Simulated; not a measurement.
# Rb3BSb: one candidate structure

Aim: relax Rb3BSb from this start, cubic perovskite type (Pm-3m, No. 221), and see where it ends.

Computed with an electronic-structure code (DFT r2SCAN, scalar-relativistic, plane waves, PAW, unless a step's input says otherwise).

### Step 1. Starting point

It takes space group Pm-3m (No. 221, cubic). Conventional cell: a = 5.305 Å, b = 5.305 Å, c = 5.305 Å, α = 90.00°, β = 90.00°, γ = 90.00°. Rb (site symmetry 4/mmm) has 2 Sb at 2.65 Å and 8 Rb at 3.75 Å and 4 B at 3.75 Å in its first shell of neighbours. B (site symmetry m-3m) has 12 Rb at 3.75 Å in its first shell of neighbours. Sb (site symmetry m-3m) is surrounded by 6 Rb at 2.65 Å.

Coordinates:

```cif
data_structure
_symmetry_space_group_name_H-M 'Pm-3m'
_symmetry_Int_Tables_number 221
_cell_length_a 5.3046
_cell_length_b 5.3046
_cell_length_c 5.3046
_cell_angle_alpha 90.000
_cell_angle_beta 90.000
_cell_angle_gamma 90.000
_cell_volume 149.26
loop_
_atom_site_label
_atom_site_type_symbol
_atom_site_symmetry_multiplicity
_atom_site_Wyckoff_symbol
_atom_site_fract_x
_atom_site_fract_y
_atom_site_fract_z
_atom_site_occupancy
Rb1 Rb 3 c 0.00000 0.50000 0.50000 1
B1 B 1 a 0.00000 0.00000 0.00000 1
Sb1 Sb 1 b 0.50000 0.50000 0.50000 1
```

### Step 2. Probe: one point at the start

The input, input.yaml:

```yaml
crystal:
  lattice:
    - [5.3045737609, 0.0, 0.0]
    - [0.0, 5.3045737609, 0.0]
    - [0.0, 0.0, 5.3045737609]
  atoms:
    - { symbol: Rb, position: [0.0, 0.5, 0.5] }
    - { symbol: Rb, position: [0.5, 0.0, 0.5] }
    - { symbol: Rb, position: [0.5, 0.5, 0.0] }
    - { symbol: B, position: [0.0, 0.0, 0.0] }
    - { symbol: Sb, position: [0.5, 0.5, 0.5] }
basis:
  ecutwfc: 500
kpoints:
  mp_grid: { grid: [4, 4, 4] }
hamiltonian:
  xc: r2scan
scf:
  occupations: { method: gaussian, width: 0.1 }
  lower_state_search: "off"
output:
  forces: true
  stress: true
  eigenvalues: true
```

Launch:

```
> dft run input.yaml --threads 1 --pin off --max-ram 2560MiB --backend cpu --events-out ev --progress --plain --runs-dir out
```

Standard output (excerpt; [...] marks lines left out):

```text
Warning: RAYON_NUM_THREADS=1 ignored (pool sized by the plan → 1); use --threads N
[...]
Pseudopotentials: kind: paw
Pseudopotential: Rb, paw, valence charge 9, recommended cutoff 500 eV (meta_gga), Rb.paw
Pseudopotential: B, paw, valence charge 3, recommended cutoff 500 eV (meta_gga), B.paw
Pseudopotential: Sb, paw, valence charge 15, recommended cutoff 500 eV (meta_gga), Sb.paw
Functional definition: r2SCAN
[...]
Crystal: 5 atoms, lattice volume = 149.263 Å³
Basis set: ecut = 500 eV, 3791 PW (Γ), exchange–correlation on 160×160×160 points (64 copies of the dense FFT grid, shifted against one another)
Bands: 28, of which v1, the nominal top of the filled ones, is band 23 counted from 1 (22 counted from 0)
[...]
SCF converged after 8 iterations
Free energy (F): -16476.699159 eV
[...]
E sigma→0 (E₀):  -16476.675058 eV
Entropy (-TS):   -0.048203 eV (-9.641 meV/atom)
Fermi energy:    7.313894 eV
[...]
--- Forces (eV/Å), atoms counted from 1 ---
  atom   1  Rb     0.00000000    -0.00000000    -0.00000000
  atom   2  Rb    -0.00000000    -0.00000000     0.00000000
  atom   3  Rb    -0.00000000    -0.00000000    -0.00000000
  atom   4  B     -0.00000000     0.00000000     0.00000000
  atom   5  Sb     0.00000000    -0.00000000    -0.00000000
[...]
--- Stress (GPa, compression-positive) ---
       26.378407      -0.000000       0.000000
        0.000000      26.378407       0.000000
        0.000000       0.000000      26.378407
  P = ⅓ Tr σ = 26.3784 GPa (263.784 kbar)
--- Band table (eV; the first three rows and the last of 10) ---
[... band rows left out ...]
[...]
```

Wall time 9.6 s (1 thread of Arm Neoverse V1, shared host); peak memory 0.65 GiB.

From the probe: pressure 26.4 GPa, largest force 0.00 eV/Å, gap on this mesh none (metal). Stress or forces are large, so a loose relaxation on a coarse mesh comes first.

[end of part 1 of 3]
